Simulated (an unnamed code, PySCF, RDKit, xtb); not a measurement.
# AlSi2H2ClO: a search for the lowest isomer, part 2 of 2

Given the formula AlSi2H2ClO and nothing else, which arrangement of the atoms is the most stable in the gas at 298.15 K, and what are its properties?

xtb, the unnamed code and PySCF; isolated molecules. The steps go on from the part before.

## 12. c886a at CCSD(T)/def2-SVP

Input file input.yaml:

```yaml
crystal:
  periodic: [false, false, false]
  atoms:
    - {symbol: Al, position_ang: [-0.159802, 0.953512, -1.668606]}
    - {symbol: Cl, position_ang: [-2.525085, -2.093881, -0.479992]}
    - {symbol: O, position_ang: [1.043873, 1.128624, -0.351622]}
    - {symbol: Si, position_ang: [-0.621514, -1.291232, -0.833007]}
    - {symbol: Si, position_ang: [0.214191, 0.133704, 0.695219]}
    - {symbol: H, position_ang: [0.564099, 0.408263, 2.123364]}
    - {symbol: H, position_ang: [-0.352310, 2.075313, -2.761928]}
basis:
  gaussian:
    orbitals: def2-SVP
correlation:
  method: ccsd_t
  frozen_orbitals: {Cl: 5, H: 0, O: 1, Al: 5, Si: 5}
```

Run with:

```sh
dft run input.yaml --threads 1 --pin off --max-ram 2610MiB --events-out events.jsonl --progress --plain --runs-dir runs
```

The program printed, cut to the lines that bear on the results:

```text
Warning: RAYON_NUM_THREADS=1 ignored (pool sized by the plan → 1); use --threads N
Functional definition: HF
  name "HF"
[...]
877 factors; integrals over basis functions are off by at most 1.1e-3 eV
[...]
mean field -36868.38732558 eV, -1354.8882439247 hartree, gradient 3.5e-6 eV, S^2 0.000000; 0 other end points of the search recorded, 0 dependent functions left out; unrestricted orbitals would lower it
21 core orbitals not correlated: weight in the atoms' cores, before any rotation towards them, 1.000 or more for the frozen orbitals, at most 0.000 for the correlated occupied ones
reference -36868.38732558 eV, -1354.8882439247 hartree; 13, 13 occupied and 62, 62 virtual orbitals, 877 factors
second order -15.10834002 eV of doubles, -0.00000000 eV of singles
cycle   1  -15.57379106 eV  change   -4.7e-1 eV  update   1.3e-1
[...]
cycle  11  -16.20689793 eV  change   -2.7e-6 eV  update   2.7e-5
perturbative correction -0.61052803 eV, -0.0224364911 hartree
Total energy: -36885.20475154 eV, -1355.5062729294 hartree
```

Wall time 19 s (1 thread of AMD EPYC (Zen 3), shared host).

For c360, c886a, c019ar the log finds that unrestricted Hartree-Fock orbitals lie lower, a sign to watch the closed-shell reference there.

## 13. Putting it together

Energies in kcal/mol from c360; G adds the thermal terms to the CCSD(T)/def2-SVP + MP2/def2-TZVPP - MP2/def2-SVP energy.

```tsv
label	SMILES	spin	PBE0-D3(BJ)/def2-SVP	HF/def2-SVP	MP2/def2-SVP	CCSD(T)/def2-SVP + MP2/def2-TZVPP - MP2/def2-SVP	G	share at equilibrium	T1
c360	[Cl][Al]12[O][SiH]1[SiH]2 ‡	singlet	0.0	0.0	0.0	0.0	0.0	100.0 %	0.019
c886a	[Cl][Si]1[AlH]2[O][SiH]21 ‡	singlet	23.4	26.4	26.4	22.7	22.3	< 0.1 %	0.019
c019ar	[Cl][Si]1[O][Si]2[H][AlH]12 ‡	singlet	34.2	44.7	40.0	32.5	31.1	< 0.1 %	0.021
```

‡ marks the bonded skeleton alone, with all bonds drawn single: no Lewis structure was assigned that passes a check against the bond lengths.

Lowest found: c360, `[Cl][Al]12[O][SiH]1[SiH]2` ‡, a singlet of point group C1. Angles: Cl2–Al1–O3 120.1°, Cl2–Al1–Si4 148.2°, O3–Al1–Si4 91.6°, Al1–O3–Si5 93.8°, Al1–Si4–Si5 65.5°, O3–Si5–Si4 101.7°, Al1–Si4–H6 118.4°, Si5–Si4–H6 109.7°, O3–Si5–H7 111.4°, Si4–Si5–H7 145.3°.

```xyz
7

Al   -0.4154    0.3090    1.0908
Cl   -1.0264    0.0501    3.0734
O    -0.3615    1.9497    0.3749
Si    0.4643   -0.6752   -0.9286
Si   -0.3632    1.3881   -1.1870
H    -0.3904   -1.6597   -1.6759
H    -0.6395    2.4874   -2.1613
```

‡ marks the bonded skeleton alone, with all bonds drawn single: no Lewis structure was assigned that passes a check against the bond lengths.

## 14. Density, orbitals and dipole (PBE0/def2-TZVPD)

Input file input.yaml:

```yaml
crystal:
  periodic: [false, false, false]
  atoms:
    - {symbol: Al, position_ang: [-0.415396, 0.309010, 1.090802]}
    - {symbol: Cl, position_ang: [-1.026386, 0.050101, 3.073413]}
    - {symbol: O, position_ang: [-0.361468, 1.949726, 0.374874]}
    - {symbol: Si, position_ang: [0.464251, -0.675183, -0.928610]}
    - {symbol: Si, position_ang: [-0.363193, 1.388076, -1.186975]}
    - {symbol: H, position_ang: [-0.390359, -1.659665, -1.675883]}
    - {symbol: H, position_ang: [-0.639519, 2.487354, -2.161321]}
basis:
  gaussian: {orbitals: def2-TZVPD}
output: {forces: true, orbitals: {seedname: orbitals}}
hamiltonian: {xc: pbe0}
magnetization: {spin_polarized: false, initial_magnetization: 0}
```

Run with:

```sh
dft run input.yaml --threads 1 --pin off --max-ram 2610MiB --events-out events.jsonl --progress --plain --runs-dir runs
```

The program printed, cut to the lines that bear on the results:

```text
Warning: RAYON_NUM_THREADS=1 ignored (pool sized by the plan → 1); use --threads N
Functional definition: PBE0
  name "PBE0"
[...]
1480 factors; their error is unknown
[...]
mean field -36943.19799945 eV, -1357.6374854809 hartree, gradient 5.4e-5 eV, S^2 0.000000; 0 other end points of the search recorded, 0 dependent functions left out
[...]
reference -36943.19804598 eV, -1357.6374871909 hartree; 34, 34 occupied and 199, 199 virtual orbitals, 1480 factors
[...]
Atom 2 at    -0.361468     1.949726     0.374874 Å, force    -0.003435    -0.433666    -0.528722 eV/Å
Atom 3 at     0.464251    -0.675183    -0.928610 Å, force    -0.073220    -0.000407    -0.071884 eV/Å
Atom 4 at    -0.363193     1.388076    -1.186975 Å, force     0.035668     0.123391     0.683112 eV/Å
Atom 5 at    -0.390359    -1.659665    -1.675883 Å, force     0.057885     0.085091     0.050413 eV/Å
Atom 6 at    -0.639519     2.487354    -2.161321 Å, force     0.006221    -0.058420     0.064320 eV/Å
Dipole moment:    -0.047843     0.057997    -0.381848 e Å
```

Wall time 38 s (1 thread of AMD EPYC (Zen 3), shared host); peak memory 0.73 GiB.

## 15. Frequencies after a tight-binding relaxation (GFN2-xTB)

Input file start.xyz:

```xyz
7
c360
Al    -0.415396     0.309010     1.090802
Cl    -1.026386     0.050101     3.073413
O     -0.361468     1.949726     0.374874
Si     0.464251    -0.675183    -0.928610
Si    -0.363193     1.388076    -1.186975
H     -0.390359    -1.659665    -1.675883
H     -0.639519     2.487354    -2.161321
```

Run with:

```sh
xtb start.xyz --gfn 2 --ohess tight
```

The program printed, cut to the lines that bear on the results:

```text
[...]
         ::                     SUMMARY                     ::
         :::::::::::::::::::::::::::::::::::::::::::::::::::::
         :: total energy             -14.271846817847 Eh    ::
         :: gradient norm              0.000152673714 Eh/a0 ::
         :: HOMO-LUMO gap              1.525753268375 eV    ::
         ::.................................................::
         :: SCC energy               -14.331628372599 Eh    ::
         :: -> isotropic ES            0.063978873040 Eh    ::
         :: -> anisotropic ES         -0.012100505073 Eh    ::
         :: -> anisotropic XC         -0.017893675494 Eh    ::
         :: -> dispersion             -0.006232047944 Eh    ::
         :: repulsion energy           0.059781554752 Eh    ::
         :: add. restraining           0.000000000000 Eh    ::
         :: total charge              -0.000000000000 e     ::
         :::::::::::::::::::::::::::::::::::::::::::::::::::::
[...]
          | TOTAL ENERGY              -14.271846817828 Eh   |
          | TOTAL ENTHALPY            -14.242154531078 Eh   |
          | TOTAL FREE ENERGY         -14.283469852172 Eh   |
          | GRADIENT NORM               0.000152307349 Eh/α |
[...]
```

## 16. Electronic excitations (TD-B3LYP/def2-SVPD)

An in-house driver calls PySCF's response routines at TD-B3LYP/def2-SVPD; it has no typed input.

The program printed:

```text
coarse grid: 8824 points
cycle   1  E = -1357.4295720600  dE =  5.528e-01  |g| = 8.865e-01  |ddm| = 3.343e+00
cycle   2  E = -1356.2546267480  dE =  1.175e+00  |g| = 2.368e+00  |ddm| = 3.508e+00
cycle   3  E = -1357.5680036084  dE = -1.313e+00  |g| = 2.611e-01  |ddm| = 2.891e+00
cycle   4  E = -1357.5792293057  dE = -1.123e-02  |g| = 1.959e-01  |ddm| = 8.481e-01
cycle   5  E = -1357.5957227571  dE = -1.649e-02  |g| = 4.692e-02  |ddm| = 4.211e-01
cycle   6  E = -1357.5965839873  dE = -8.612e-04  |g| = 1.381e-02  |ddm| = 1.052e-01
cycle   7  E = -1357.5966583857  dE = -7.440e-05  |g| = 3.266e-03  |ddm| = 2.935e-02
cycle   8  E = -1357.5966624803  dE = -4.095e-06  |g| = 4.865e-04  |ddm| = 7.165e-03
final grid: 69440 points
cycle   9  E = -1357.7649108107  dE = -5.371e-06  |g| = 2.048e-03  |ddm| = 3.232e-02
cycle  10  E = -1357.7649091337  dE =  1.677e-06  |g| = 3.280e-03  |ddm| = 7.662e-03
cycle  11  E = -1357.7649116820  dE = -2.548e-06  |g| = 8.934e-04  |ddm| = 4.819e-03
cycle  12  E = -1357.7649118803  dE = -1.982e-07  |g| = 1.162e-04  |ddm| = 1.212e-03
cycle  13  E = -1357.7649118844  dE = -4.128e-09  |g| = 2.728e-05  |ddm| = 2.660e-04
cycle  14  E = -1357.7649118846  dE = -2.515e-10  |g| = 9.797e-06  |ddm| = 6.940e-05
converged SCF energy = -1357.7649118846

Static polarisability (au): isotropic 110.700, principal 80.614 118.602 132.884

Singlet excitations
state   eV       nm        f      main configurations
  1   3.2028    387.1   0.05930   H->L 0.89
  2   3.8434    322.6   0.00943   H-1->L 0.77, H->L+1 0.12
  3   3.9158    316.6   0.02853   H->L+1 0.76, H->L+2 0.19
  4   4.2831    289.5   0.06151   H->L+2 0.49, H->L+3 0.28, H-1->L 0.10
  5   4.5907    270.1   0.06201   H->L+3 0.68, H->L+2 0.15
  6   4.9234    251.8   0.00540   H->L+4 0.91
  7   5.0923    243.5   0.01210   H-2->L 0.89
  8   5.2545    236.0   0.06442   H-1->L+2 0.62, H-1->L+1 0.32

Triplet excitations (Tamm-Dancoff, eV): 1.9408 3.3720 3.4907
```

The roots found:

```tsv
excited state	energy (eV)	strength
1	3.203	0.0593
2	3.843	0.0094
3	3.916	0.0285
4	4.283	0.0615
5	4.591	0.0620
6	4.923	0.0054
7	5.092	0.0121
8	5.255	0.0644
```

## 17. NMR shieldings (GIAO PBE0/pcSseg-1)

An in-house driver calls PySCF's response routines at GIAO PBE0/pcSseg-1; it has no typed input.

The program printed:

```text
coarse grid: 8824 points
cycle   1  E = -1357.3109691285  dE =  5.691e-01  |g| = 8.658e-01  |ddm| = 2.771e+00
cycle   2  E = -1356.4843923153  dE =  8.266e-01  |g| = 2.079e+00  |ddm| = 2.942e+00
cycle   3  E = -1357.4380652370  dE = -9.537e-01  |g| = 2.537e-01  |ddm| = 2.596e+00
cycle   4  E = -1357.4522145356  dE = -1.415e-02  |g| = 1.574e-01  |ddm| = 6.767e-01
cycle   5  E = -1357.4618777135  dE = -9.663e-03  |g| = 3.669e-02  |ddm| = 3.098e-01
cycle   6  E = -1357.4622952831  dE = -4.176e-04  |g| = 1.090e-02  |ddm| = 6.831e-02
cycle   7  E = -1357.4623402401  dE = -4.496e-05  |g| = 1.686e-03  |ddm| = 1.936e-02
cycle   8  E = -1357.4623412168  dE = -9.767e-07  |g| = 4.428e-04  |ddm| = 3.726e-03
final grid: 69440 points
cycle   9  E = -1357.4975025724  dE = -7.752e-06  |g| = 7.323e-03  |ddm| = 1.068e-02
cycle  10  E = -1357.4974722460  dE =  3.033e-05  |g| = 1.410e-02  |ddm| = 1.650e-02
cycle  11  E = -1357.4975107649  dE = -3.852e-05  |g| = 1.386e-03  |ddm| = 1.330e-02
cycle  12  E = -1357.4975112512  dE = -4.862e-07  |g| = 4.089e-04  |ddm| = 2.678e-03
cycle  13  E = -1357.4975113230  dE = -7.187e-08  |g| = 7.002e-05  |ddm| = 8.361e-04
cycle  14  E = -1357.4975113248  dE = -1.823e-09  |g| = 1.449e-05  |ddm| = 1.396e-04
cycle  15  E = -1357.4975113249  dE = -7.776e-11  |g| = 3.625e-06  |ddm| = 3.410e-05
converged SCF energy = -1357.4975113249

GIAO shielding tensors (ppm)
atom      isotropic    diamagn.    paramagn.     s11        s22        s33       span
  0 Al     388.618     795.130    -406.512    276.770    362.070    527.012    250.242
  1 Cl     892.090    1148.710    -256.621    700.063    890.158   1086.048    385.985
  2 O       61.476     397.358    -335.882   -220.128    179.999    224.557    444.685
  3 Si     479.399     880.558    -401.159    375.096    432.706    630.395    255.299
  4 Si     116.543     880.315    -763.771   -281.720    287.267    344.083    625.803
  5 H       28.359      28.499      -0.140     24.407     24.622     36.049     11.642
  6 H       22.981      28.096      -5.116     17.917     21.422     29.602     11.685
```

Isotropic shieldings (absolute, not shifts):

```tsv
atoms	shielding (ppm)
Al1	388.6
Cl2	892.1
O3	61.5
Si4	479.4
Si5	116.5
H6	28.36
H7	22.98
```

## 18. The cation at the same geometry (PBE0/def2-TZVPD)

Changes to input.yaml since step 14:

```diff
@@ -12,4 +12,4 @@
   gaussian: {orbitals: def2-TZVPD}
-output: {forces: true, orbitals: {seedname: orbitals}}
+total_charge: 1
+magnetization: {spin_polarized: true, initial_magnetization: 1}
 hamiltonian: {xc: pbe0}
-magnetization: {spin_polarized: false, initial_magnetization: 0}
```

Run with:

```sh
dft run input.yaml --threads 1 --pin off --max-ram 2610MiB --events-out events.jsonl --progress --plain --runs-dir runs
```

The program printed, cut to the lines that bear on the results:

```text
Warning: RAYON_NUM_THREADS=1 ignored (pool sized by the plan → 1); use --threads N
Functional definition: PBE0
  name "PBE0"
[...]
1480 factors; their error is unknown
[...]
mean field -36935.04336417 eV, -1357.3378081615 hartree, gradient 1.4e-5 eV, S^2 0.759714; 2 other end points of the search recorded, 0 dependent functions left out
reference -36935.04340995 eV, -1357.3378098442 hartree; 34, 33 occupied and 199, 200 virtual orbitals, 1480 factors
Total energy: -36935.04340995 eV, -1357.3378098442 hartree
```

Run time: 81 s. Hardware: 1 thread of AMD EPYC (Zen 3), shared host; peak memory 0.64 GiB.

Difference from the parent: 8.15 eV.

## 19. The anion at the same geometry (PBE0/def2-TZVPD)

Input file input.yaml:

```yaml
crystal:
  periodic: [false, false, false]
  atoms:
    - symbol: Al
      position_ang: [-0.415396, 0.309010, 1.090802]
    - symbol: Cl
      position_ang: [-1.026386, 0.050101, 3.073413]
    - symbol: O
      position_ang: [-0.361468, 1.949726, 0.374874]
    - symbol: Si
      position_ang: [0.464251, -0.675183, -0.928610]
    - symbol: Si
      position_ang: [-0.363193, 1.388076, -1.186975]
    - symbol: H
      position_ang: [-0.390359, -1.659665, -1.675883]
    - symbol: H
      position_ang: [-0.639519, 2.487354, -2.161321]
basis:
  gaussian: {orbitals: def2-TZVPD}
total_charge: -1
magnetization: {spin_polarized: true, initial_magnetization: 1}
hamiltonian: {xc: pbe0}
scf: {lower_state_search: off}
```

Run with:

```sh
dft run input.yaml --threads 1 --pin off --max-ram 2610MiB --events-out events.jsonl --progress --plain --runs-dir runs
```

The program printed, cut to the lines that bear on the results:

```text
Warning: RAYON_NUM_THREADS=1 ignored (pool sized by the plan → 1); use --threads N
Functional definition: PBE0
  name "PBE0"
[...]
1480 factors; their error is unknown
[...]
mean field -36944.10233269 eV, -1357.6707191143 hartree, gradient 4.1e-6 eV, S^2 0.762842; 0 other end points of the search recorded, 0 dependent functions left out
reference -36944.10237899 eV, -1357.6707208159 hartree; 35, 34 occupied and 198, 199 virtual orbitals, 1480 factors
Total energy: -36944.10237899 eV, -1357.6707208159 hartree
Checks for a lower state left out: stability, starts, cluster_reference, orbital_swaps, neighbouring_geometries, increment
```

It took 51 s on 1 thread of AMD EPYC (Zen 3), shared host; peak memory 0.56 GiB.

Parent less the species with the added electron: 0.90 eV.

## 20. The triplet at the same geometry (PBE0/def2-TZVPD)

Input file input.yaml:

```yaml
crystal:
  periodic: [false, false, false]
  atoms:
    - {symbol: Al, position_ang: [-0.415396, 0.309010, 1.090802]}
    - {symbol: Cl, position_ang: [-1.026386, 0.050101, 3.073413]}
    - {symbol: O, position_ang: [-0.361468, 1.949726, 0.374874]}
    - {symbol: Si, position_ang: [0.464251, -0.675183, -0.928610]}
    - {symbol: Si, position_ang: [-0.363193, 1.388076, -1.186975]}
    - {symbol: H, position_ang: [-0.390359, -1.659665, -1.675883]}
    - {symbol: H, position_ang: [-0.639519, 2.487354, -2.161321]}
basis:
  gaussian:
    orbitals: def2-TZVPD
magnetization:
  spin_polarized: true
  initial_magnetization: 2
hamiltonian:
  xc: pbe0
```

Run with:

```sh
dft run input.yaml --threads 1 --pin off --max-ram 2610MiB --events-out events.jsonl --progress --plain --runs-dir runs
```

The program printed, cut to the lines that bear on the results:

```text
Warning: RAYON_NUM_THREADS=1 ignored (pool sized by the plan → 1); use --threads N
Functional definition: PBE0
  name "PBE0"
[...]
1480 factors; their error is unknown
[...]
mean field -36941.35763284 eV, -1357.5698532555 hartree, gradient 3.8e-5 eV, S^2 2.012691; 2 other end points of the search recorded, 0 dependent functions left out
reference -36941.35768150 eV, -1357.5698550436 hartree; 35, 33 occupied and 198, 200 virtual orbitals, 1480 factors
Total energy: -36941.35768150 eV, -1357.5698550436 hartree
```

It took 78 s on 1 thread of AMD EPYC (Zen 3), shared host; peak memory 0.64 GiB.

It lies 1.84 eV above the singlet.

## 21. Results

What follows sums up all 2 parts.

| quantity | value |
| --- | --- |
| lowest structure found | [Cl][Al]12[O][SiH]1[SiH]2 ‡, singlet, C1 |
| next finalist | [Cl][Si]1[AlH]2[O][SiH]21 ‡, singlet, 22.3 kcal/mol higher in G |
| share at equilibrium, among the finalists | 100.0 % |
| funnel | 35 starts, 33 minima at GFN2-xTB, 19 screening runs, 4 rescued, 3 relaxed, 3 ranked |
| harmonic wavenumbers, lowest and highest (PBE0-D3(BJ)/def2-SVP) | 97 and 2225 cm⁻¹ |
| rotational constants, same geometry | 0.142, 0.03968, 0.03161 cm⁻¹ |
| dipole moment (PBE0/def2-TZVPD) | 1.87 D |
| HOMO energy (PBE0/def2-TZVPD) | -6.41 eV |
| LUMO energy (PBE0/def2-TZVPD) | -2.44 eV |
| HOMO–LUMO gap (PBE0/def2-TZVPD) | 3.97 eV |
| lowest excitation (TD-B3LYP/def2-SVPD) | 3.20 eV (f = 0.059) |
| strongest of the states computed, same level | 5.25 eV (f = 0.064) |
| lowest triplet excitation, same level, Tamm-Dancoff | 1.94 eV |
| vertical ionisation energy | 8.15 eV |
| vertical electron affinity | 0.90 eV |
| vertical triplet less singlet | +1.84 eV |

**Reading.** The lowest structure found is `[Cl][Al]12[O][SiH]1[SiH]2` ‡. Among the finalists first place is clear (22.3 kcal/mol); structures outside the list aren't covered. PBE0-D3(BJ)/def2-SVP, HF/def2-SVP and MP2/def2-SVP already put its bonding pattern lowest among the structures in one piece. A large T1 diagnostic among the finalists warns that one reference determinant may not suffice. It concerns: the finalist [Cl][Si]1[O][Si]2[H][AlH]12 ‡ (singlet). Lowest found is not proven lowest: the search is finite, and each finalist counts with one conformer. Patterns outside the rules of the enumeration were met only by chance.

‡ marks the bonded skeleton alone, with all bonds drawn single: no Lewis structure was assigned that passes a check against the bond lengths.
